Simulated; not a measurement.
# Au: the cost of one run

Computed with an electronic-structure code (DFT PBEsol, scalar-relativistic, plane waves, PAW, unless a step's input says otherwise).

### 1 The system as given

The structure is orthorhombic, space group Cmcm (No. 63). Conventional cell: a = 2.823 Å, b = 5.112 Å, c = 4.893 Å, α = 90.00°, β = 90.00°, γ = 90.00°. Around Au (site symmetry m2m) lie 12 Au at 2.82 to 2.97 Å.

As a file:

```
Au
1.0
     1.41131   -2.55593    0.00000
     1.41131    2.55593    0.00000
     0.00000    0.00000    4.89317
Au
2
Direct
  0.66533 0.33467 0.25000
  0.33467 0.66533 0.75000
```

The structure comes from the Materials Project (structure only).

### 2 Functional and cell changed: r2SCAN

Against the listed cell: strain xx, yy, zz, yz, xz, xy = +2.0, +0.6, +0.4, +0.0, +0.0, +0.0 %; atoms moved by 0.06 Å root mean square, at most 0.06 Å.

File input.yaml:

```yaml
crystal:
  lattice:
    - [1.4401289145, -2.5724699117, 0.0]
    - [1.4401289145, 2.5724699117, 0.0]
    - [0.0, 0.0, 4.9145527612]
  atoms:
    - { symbol: Au, position: [0.6770653668, 0.3229346332, 0.25] }
    - { symbol: Au, position: [0.3229346332, 0.6770653668, 0.75] }
basis:
  ecutwfc: 500
kpoints:
  mp_grid: { grid: [16, 16, 10] }
hamiltonian:
  xc: r2scan
scf:
  occupations: { method: gaussian, width: 0.1 }
output:
  forces: true
  stress: true
  eigenvalues: true
  populations: true
```

Run with:

```bash
> dft run input.yaml --threads 1 --pin off --max-ram 1331MiB --backend cpu --events-out ev --progress --plain --runs-dir out
```

What time and memory should one allow on 1 thread of an x86-64 CPU, shared host?

About 74 s, with a peak of 0.67 GiB.
